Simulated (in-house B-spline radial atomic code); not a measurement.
**Mc⁹⁺: ionisation energy by several methods**

The task here is to estimate one member of a computed series from the others.

The numbers are computed with in-house B-spline radial atomic code version 1 (Dirac-Coulomb, several functionals; spherical all-electron atom at the radial basis limit), except any that are marked as measured or tabulated.

**The system**

* element: moscovium (Z = 115)
* charge: +9
* electrons: 106
* configuration: [Rn] 5f14 6d5 7s1
* nucleus: Fermi, rms radius 6.104 fm

The outer shells:

[Rn] 5f14 6d5 7s1
```
[Rn] core
5f [↑↓][↑↓][↑↓][↑↓][↑↓][↑↓][↑↓]
6d [↑ ][↑ ][↑ ][↑ ][↑ ]
7s [↑ ]
```

The boxes only draw the filling; these runs are spin-restricted and spherical.

The configuration is taken from the isoelectronic series, and need not be the lowest at this charge.

The first run:

Input settings:

```ini
Z = 115
electrons = 106.0
configuration = [Rn] 5f14 6d5 7s1
hamiltonian = dirac
method = b88,lyp
spin_polarised = False
nucleus = fermi
rms_radius = 6.103572572549927
mass_number = 290
atomic_mass = 290.196235
speed_of_light = 137.035999084
```

Among the steps run: BLYP; PW91; OLYP; LDA (VWN5); PBEsol; relativistic LDA.

One table of the session follows, with a row left open; its other results are not shown here.

| method | ΔSCF (eV) |
| --- | --- |
| LDA (VWN5) | 129.40 |
| relativistic LDA | 129.00 |
| BLYP | ? |
| PW91 | 129.00 |
| OLYP | 128.79 |
| PBEsol | 128.89 |

Estimate the missing values for BLYP.

The run gave: ΔSCF (eV): 128.96. In the column «ΔSCF (eV)» it lies between PBEsol (128.89) and relativistic LDA (129.00).

Limits of these values: Relativistic terms that a run leaves out are large in so heavy an atom.

Time and hardware: 6 timed runs behind this took 2.6 to 4.3 s of wall time each (median 2.9 s), on one thread (processor not recorded).
